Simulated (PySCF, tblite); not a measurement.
# C5H7BrGeS2: geometry, infrared bands and NMR shifts

Aim: predict the infrared bands and NMR shifts of C5H7BrGeS2 (`[GeH3][S]Cc1ccc(Br)s1`).

Programs: tblite 0.8.0 and PySCF 2.14.0, with density-fitted response routines of our own. Each step states its level of theory. These are calculated values for one molecule in the gas phase, unless marked as measured. Atoms are numbered from 0 throughout.

**1. Starting geometry**

16 atoms, charge 0, multiplicity 1; geometry from: force field or distance geometry start.

Bonds of the start (Å): Ge0–S1 2.23, S1–C2 1.80, C2–C3 1.49, C3–C4 1.37, C4–C5 1.34, C5–C6 1.37, C6–Br7 1.93, C6–S8 1.63, S8–C3 1.84, Ge0–H9 1.56, Ge0–H10 1.56, Ge0–H11 1.55, C2–H12 1.12, C2–H13 1.11, C4–H14 1.11, C5–H15 1.12.

**2. Relaxing the molecule with GFN2-xTB**

The job: settings as JSON, then the geometry in Å.

```
{"job": {"kind": "relax", "xc": "GFN2-xTB", "basis": "xTB"}, "charge": 0, "multiplicity": 1}
Ge    -2.480500    -1.121300    -1.101000
S     -2.356300     0.364300     0.550900
C     -0.963500     1.433700     0.159800
C      0.347700     0.716800     0.173000
C      1.143900     0.588700     1.282800
C      2.280600    -0.100300     1.085300
C      2.466400    -0.573500    -0.184400
Br     3.994500    -1.594700    -0.771300
S      1.228100    -0.182700    -1.170700
H     -1.457500    -2.249400    -0.754600
H     -3.921100    -1.698800    -1.230800
H     -2.084300    -0.485000    -2.452500
H     -0.983100     2.267600     0.904700
H     -1.113900     1.878100    -0.845400
H      0.863000     1.043600     2.251900
H      3.028600    -0.278100     1.893300
```

Started as:

```bash
$ OMP_NUM_THREADS=1 python probes_run.py task.json out
```

This one command runs all jobs of the session in turn.

Log:

```text
step      E/eV     max force
  0    -727.96047    4.193
  1    -728.35074    1.729
  2    -728.44759    0.824
  3    -728.51152    0.710
  4    -728.54008    0.488
  5    -728.56293    0.294
  6    -728.57300    0.273
  7    -728.58080    0.223
  8    -728.58842    0.225
  9    -728.59535    0.223
 10    -728.60106    0.170
 11    -728.60505    0.178
 12    -728.60878    0.173
 13    -728.61329    0.199
 14    -728.61796    0.152
 15    -728.62116    0.137
 16    -728.62269    0.114
 17    -728.62368    0.096
 18    -728.62488    0.107
 19    -728.62625    0.100
 20    -728.62743    0.079
 21    -728.62830    0.076
 22    -728.62906    0.066
 23    -728.62974    0.066
 24    -728.63024    0.057
 25    -728.63058    0.044
 26    -728.63097    0.062
 27    -728.63160    0.088
 28    -728.63249    0.107
 29    -728.63339    0.096
 30    -728.63402    0.052
 31    -728.63442    0.056
 32    -728.63482    0.056
 33    -728.63534    0.069
 34    -728.63595    0.069
 35    -728.63655    0.061
 36    -728.63702    0.055
 37    -728.63736    0.047
 38    -728.63764    0.048
 39    -728.63790    0.041
 40    -728.63818    0.046
 41    -728.63844    0.039
 42    -728.63866    0.035
 43    -728.63885    0.038
 44    -728.63905    0.050
 45    -728.63926    0.041
 46    -728.63945    0.045
 47    -728.63964    0.040
 48    -728.63986    0.046
 49    -728.64011    0.052
 50    -728.64033    0.033
 51    -728.64046    0.031
 52    -728.64055    0.027
 53    -728.64066    0.033
 54    -728.64082    0.040
 55    -728.64104    0.043
 56    -728.64130    0.046
 57    -728.64163    0.056
 58    -728.64203    0.052
 59    -728.64248    0.056
 60    -728.64288    0.049
 61    -728.64317    0.061
 62    -728.64341    0.058
 63    -728.64364    0.043
 64    -728.64383    0.033
 65    -728.64396    0.023
 66    -728.64403    0.024
 67    -728.64409    0.024
 68    -728.64416    0.029
 69    -728.64425    0.026
 70    -728.64435    0.030
 71    -728.64445    0.034
 72    -728.64456    0.030
 73    -728.64465    0.025
 74    -728.64475    0.024
 75    -728.64484    0.026
 76    -728.64493    0.030
 77    -728.64503    0.037
 78    -728.64516    0.040
 79    -728.64535    0.041
 80    -728.64564    0.050
 81    -728.64598    0.051
 82    -728.64630    0.042
 83    -728.64658    0.048
 84    -728.64687    0.054
 85    -728.64723    0.051
 86    -728.64763    0.058
 87    -728.64802    0.048
 88    -728.64841    0.060
 89    -728.64887    0.065
 90    -728.64936    0.050
 91    -728.64967    0.063
 92    -728.64971    0.051
 93    -728.64998    0.025
 94    -728.65006    0.022
 95    -728.65027    0.037
 96    -728.65041    0.044
 97    -728.65064    0.044
 98    -728.65083    0.028
 99    -728.65101    0.033
100    -728.65112    0.031
101    -728.65125    0.031
102    -728.65141    0.031
103    -728.65160    0.031
104    -728.65173    0.021
105    -728.65179    0.016
106    -728.65183    0.018
107    -728.65188    0.020
108    -728.65196    0.023
109    -728.65208    0.034
110    -728.65222    0.035
111    -728.65232    0.023
112    -728.65237    0.017
113    -728.65241    0.017
114    -728.65245    0.018
115    -728.65250    0.022
116    -728.65254    0.017
117    -728.65258    0.017
118    -728.65261    0.012
119    -728.65264    0.016
120    -728.65268    0.015
121    -728.65273    0.020
122    -728.65279    0.026
123    -728.65287    0.027
124    -728.65297    0.026
125    -728.65307    0.022
126    -728.65313    0.019
127    -728.65316    0.011
128    -728.65318    0.011
129    -728.65320    0.013
130    -728.65322    0.011
131    -728.65324    0.010
132    -728.65325    0.007
```

The steps of the relaxation: (not every step is listed)

```tsv
step	energy from step 0 (eV)	largest force (eV/Å)
0	0.0000	4.1925
1	-0.3903	1.7294
2	-0.4871	0.8239
3	-0.5511	0.7098
4	-0.5796	0.4877
5	-0.6025	0.2937
6	-0.6125	0.2734
7	-0.6203	0.2234
8	-0.6280	0.2249
19	-0.6658	0.1002
30	-0.6735	0.0521
41	-0.6780	0.0391
52	-0.6801	0.0267
63	-0.6832	0.0430
74	-0.6843	0.0244
85	-0.6868	0.0513
96	-0.6899	0.0442
107	-0.6914	0.0197
118	-0.6921	0.0124
127	-0.6927	0.0107
128	-0.6927	0.0110
129	-0.6927	0.0129
130	-0.6928	0.0110
131	-0.6928	0.0103
132	-0.6928	0.0071
```

Close pairs (by a distance rule), those that changed most:

```tsv
bond	before (Å)	after (Å)	change (Å)
C3–S8	1.841	1.737	-0.104
C6–S8	1.631	1.731	+0.101
C4–C5	1.344	1.411	+0.067
Ge0–H10	1.557	1.494	-0.064
Ge0–H9	1.562	1.503	-0.059
S1–C2	1.799	1.854	+0.055
C6–Br7	1.929	1.878	-0.051
Ge0–H11	1.545	1.501	-0.044
```

The end geometry stands in the next job.

**3. Vibrational analysis with GFN2-xTB**

The job: settings as JSON, then the geometry in Å.

```
{"job": {"kind": "ir", "xc": "GFN2-xTB", "basis": "xTB"}, "charge": 0, "multiplicity": 1}
Ge    -2.099727    -1.131702    -0.893947
S     -2.432788     0.597348     0.430443
C     -0.943300     1.627627     0.033240
C      0.302921     0.849458     0.160944
C      0.944454     0.456872     1.296932
C      2.079047    -0.345634     1.053655
C      2.276902    -0.556118    -0.274466
Br     3.655574    -1.557167    -1.064918
S      1.087879     0.228206    -1.258458
H     -0.991701    -2.020812    -0.403060
H     -3.378046    -1.904053    -0.886631
H     -1.779877    -0.676743    -2.288351
H     -0.984752     2.440762     0.756749
H     -1.069958     2.022345    -0.973933
H      0.611471     0.728745     2.282681
H      2.714302    -0.750191     1.820157
```

Log:

```text
mode    cm-1     km/mol
  1      24.0      0.90
  2      37.4      1.65
  3      75.5      3.47
  4     108.5      0.47
  5     160.8      2.17
  6     178.9      0.16
  7     213.7      0.84
  8     279.3      3.13
  9     299.4      0.69
 10     330.4      2.89
 11     394.2     20.71
 12     451.1      3.30
 13     484.5     54.62
 14     512.2     56.71
 15     528.5      9.96
 16     591.8      6.74
 17     677.4      0.63
 18     702.5      3.66
 19     717.6      7.01
 20     746.6    429.61
 21     800.7     19.90
 22     828.4    128.69
 23     839.5      0.35
 24     847.2     95.60
 25     871.0     18.80
 26     907.5     17.14
 27    1056.1      7.39
 28    1091.5      0.79
 29    1169.8      7.61
 30    1183.6     12.79
 31    1209.9      4.92
 32    1333.8      1.75
 33    1427.3      5.21
 34    1456.6     31.66
 35    1559.0      2.72
 36    1931.5     99.79
 37    2004.0    373.41
 38    2069.8    462.04
 39    2987.7      5.40
 40    2999.4      1.62
 41    3131.7      9.06
 42    3144.5      3.01
```

The strongest bands and the atoms that carry them (share of the mass-weighted mode):

```tsv
cm⁻¹	km/mol	atoms
484	54.6	H9 43 %, H11 42 %
512	56.7	H10 40 %, H9 16 %, H11 15 %
747	429.6	H10 34 %, H11 34 %, H9 27 %
828	128.7	H11 52 %, H10 29 %, H9 17 %
847	95.6	H9 47 %, H10 28 %, H11 11 %
1932	99.8	H9 51 %, H11 37 %, H10 12 %
2004	373.4	H11 53 %, H9 44 %
2070	462.0	H10 86 %
```

**4. NMR shieldings: PBE0/pcSseg-1**

Settings changed since step 3:

```diff
@@ -1,2 +1,2 @@
-{"job": {"kind": "ir", "xc": "GFN2-xTB", "basis": "xTB"}, "charge": 0, "multiplicity": 1}
+{"job": {"kind": "nmr", "xc": "PBE0", "basis": "pcSseg-1"}, "charge": 0, "multiplicity": 1}
 Ge    -2.099727    -1.131702    -0.893947
```

Level: GIAO PBE0/pcSseg-1 NMR shielding, non-relativistic, gas phase.

Log:

```text
coarse grid: 70584 points
cycle   1  E = -5640.5706613899  dE = -3.918e-01  |g| = 1.140e+00  |ddm| = 4.433e+00
cycle   2  E = -5640.5032348620  dE =  6.743e-02  |g| = 1.079e+00  |ddm| = 1.276e+00
cycle   3  E = -5640.6313942579  dE = -1.282e-01  |g| = 3.035e-01  |ddm| = 1.103e+00
cycle   4  E = -5640.6520541630  dE = -2.066e-02  |g| = 1.230e-01  |ddm| = 4.499e-01
cycle   5  E = -5640.6553911764  dE = -3.337e-03  |g| = 2.231e-02  |ddm| = 1.272e-01
cycle   6  E = -5640.6554730747  dE = -8.190e-05  |g| = 1.097e-02  |ddm| = 3.293e-02
cycle   7  E = -5640.6555041221  dE = -3.105e-05  |g| = 2.184e-03  |ddm| = 1.358e-02
cycle   8  E = -5640.6555051482  dE = -1.026e-06  |g| = 5.776e-04  |ddm| = 3.056e-03
final grid: 143248 points
cycle   9  E = -5640.6554767686  dE = -1.093e-08  |g| = 7.593e-04  |ddm| = 2.578e-03
cycle  10  E = -5640.6554765980  dE =  1.706e-07  |g| = 1.116e-03  |ddm| = 2.233e-03
cycle  11  E = -5640.6554769172  dE = -3.192e-07  |g| = 1.735e-04  |ddm| = 1.284e-03
cycle  12  E = -5640.6554769249  dE = -7.702e-09  |g| = 2.617e-05  |ddm| = 2.125e-04
cycle  13  E = -5640.6554769250  dE = -1.291e-10  |g| = 8.037e-06  |ddm| = 2.809e-05
converged SCF energy = -5640.6554769250

GIAO shielding tensors (ppm)
atom      isotropic    diamagn.    paramagn.     s11        s22        s33       span
  0 Ge    1500.587    2756.599   -1256.012   1377.699   1496.533   1627.529    249.829
  1 S      582.204    1056.096    -473.892    350.235    530.481    865.896    515.662
  2 C      154.263     244.711     -90.447    134.395    161.893    166.502     32.107
  3 C       32.871     265.503    -232.632    -42.065     19.532    121.145    163.210
  4 C       55.022     250.229    -195.207    -23.005     41.267    146.805    169.811
  5 C       48.820     250.398    -201.578    -31.316     45.594    132.181    163.497
  6 C       48.272     260.654    -212.381    -27.695     76.294     96.218    123.913
  7 Br    2080.221    3119.472   -1039.251   1467.186   1881.922   2891.557   1424.370
  8 S      233.899    1057.428    -823.529     54.323    307.573    339.801    285.478
  9 H       28.120      29.185      -1.065     20.203     26.276     37.882     17.679
 10 H       27.628      28.304      -0.676     20.456     21.671     40.755     20.299
 11 H       27.292      29.140      -1.848     20.632     23.575     37.671     17.039
 12 H       27.637      28.883      -1.246     21.750     26.100     35.061     13.311
 13 H       28.160      29.366      -1.206     22.554     27.894     34.033     11.479
 14 H       24.587      31.701      -7.114     21.248     24.131     28.382      7.134
 15 H       24.538      30.216      -5.678     20.534     24.183     28.897      8.363
```

It took 2.9 min on 1 thread of Intel Xeon at 2.70GHz, shared host; peak memory 1.2 GiB.

Shifts follow as δ = σ(reference) − σ, with reference shieldings (ppm) from runs at the same level and on the same kind of geometry: 1H TMS 31.72, 13C TMS 186.9, 33S CS2 504, 73Ge GeMe4 1331, 79Br HBr 2622. The references are single molecules in the gas phase. Atoms listed in one row are averaged.

```tsv
atoms	environment	σ (ppm)	δ (ppm)
C3	substituted aromatic carbon next to the ring sulfur	32.9	154.1
C6	aromatic carbon bearing bromine	48.3	138.7
C5	aromatic CH	48.8	138.1
C4	aromatic CH	55.0	131.9
C2	sp3 CH2 bonded to S, on an aromatic ring	154.3	32.7
H15	hydrogen on an aromatic CH	24.54	7.18
H14	hydrogen on an aromatic CH	24.59	7.13
H9, H10, H11	hydrogen on a germanium bonded to S	27.68	4.04
H12, H13	hydrogen on an sp3 CH2 bonded to S, on an aromatic ring	27.90	3.82
Ge0	germanium bonded to S, 3 H	1501	-170
S8	aromatic ring sulfur	234	270
S1	sulfur bonded to C, Ge	582	-78
Br7	bromine bonded to C	2080	542
```

Charges from the same density, by scheme (e):

```tsv
atoms	Mulliken	IAO	Hirshfeld	ESP fit
Ge0	0.14	0.42	0.26	0.14
S1	-0.20	-0.17	-0.11	-0.19
C2	-0.17	-0.33	-0.07	-0.51
C3	-0.45	-0.15	-0.03	0.06
C4	0.04	-0.18	-0.07	-0.25
C5	0.08	-0.18	-0.08	-0.03
C6	-0.34	-0.24	-0.04	-0.24
Br7	-0.04	0.06	-0.01	0.04
S8	0.36	0.34	0.13	0.11
```

Mayer bond orders: Ge0–S1 0.99, S1–C2 0.99, C2–C3 1.03, C3–C4 1.54, C4–C5 1.27, C5–C6 1.50, C6–Br7 1.04, C6–S8 1.10, S8–C3 1.13.

Ring of atoms C3, C4, C5, C6, S8: NICS(0) -11.8, NICS(1) -10.0, NICS(1)zz -22.4 ppm (means of both faces).

Orbitals, density, ELF and potential are computed afterwards from the orbital file.

Frontier orbitals at PBE0/pcSseg-1, with the share of their density that lies nearest to each atom:

```tsv
orbital	energy (eV)	lies on
HOMO	-6.59	S1 28 %; C3, C6 about 17 % each; Br7 14 %
LUMO	-1.12	C3, C6 about 21 % each; S8 17 %; C4 10 %
```

ELF in a plane through or near 4 of the atoms.

Ten even steps from '0' (0.00) to '9' (0.99):
```
0000000000000000000000000000
0000000000000000000000000000
0000000000000000000000000000
0000000000000003100000000000
0000000000000048400011000000
0000000001220026301465300000
0000000013663013336888620000
0000001235536422671299740000
0000024569538831543389730000
0000047732856740267875200000
0000036623511210255542000000
0000000278710002316514310000
0002321136620038725718973000
0015676311210089941158983000
0015787631000079952247861000
0003577741000025410011210000
0000245531000000000000000000
0000001000000000000000000000
0000000000000000000000000000
0000000000000000000000000000
```
The map spans 12.0 Å across and 10.4 Å up, centred on the molecule. Atoms in the plane (x, y in Å): Ge0 (2.2, -1.2), S1 (2.2, 1.0), C4 (-1.2, 1.0), C5 (-2.3, 0.0).

On the surface of density 0.002 e/bohr³ the electrostatic potential runs from -0.84 V near S1 to 1.16 V near H13.

**5. Summary of results**

| quantity | value |
| --- | --- |
| strongest single infrared mode (GFN2-xTB) | 2070 cm⁻¹, 462 km/mol |
| zero-point energy (GFN2-xTB) | 60.6 kcal/mol |
| 13C shifts against TMS (PBE0/pcSseg-1) | 154.1, 138.7, 138.1, 131.9, 32.7 ppm |
| 1H shifts against TMS (PBE0/pcSseg-1, means over atoms taken as alike) | 7.18, 7.13, 4.04, 3.82 ppm |
| 73Ge shifts against GeMe4 (PBE0/pcSseg-1) | -170 ppm |
| 33S shifts against CS2 (PBE0/pcSseg-1) | 270, -78 ppm |
| 79Br shifts against HBr (PBE0/pcSseg-1) | 542 ppm |
| surface potential, least and greatest | -0.84 V and 1.16 V |

Relaxing lowered the energy by 0.693 eV in 132 steps; the close pair that moved most is C3–S8, from 1.841 to 1.737 Å. No mode is imaginary among the 42: a minimum at this level. The strongest single mode, at 2070 cm⁻¹, moves mainly H10. GFN2-xTB is a fitted tight-binding method: band positions and strengths are rough. Its intensities can rank the bands wrongly. C6 stands next to heavy halogen, whose spin-orbit shielding this run leaves out, so the computed shift lies too far downfield, most of all for carbon beside Br or I. At PBE0/pcSseg-1: The widest tensor belongs to Br7: span 1424 ppm, with a paramagnetic part of -1039 ppm. NICS(1)zz of -22 ppm above the planar ring from C3 marks a diatropic (aromatic) ring current. By nearest atom (PBE0/pcSseg-1), the HOMO sits on S1 28 %; C3, C6 about 17 % each and the LUMO on C3, C6 about 21 % each; S8 17 %. Spin-orbit coupling is left out, which matters for shieldings and couplings at and beside the heavy atoms.
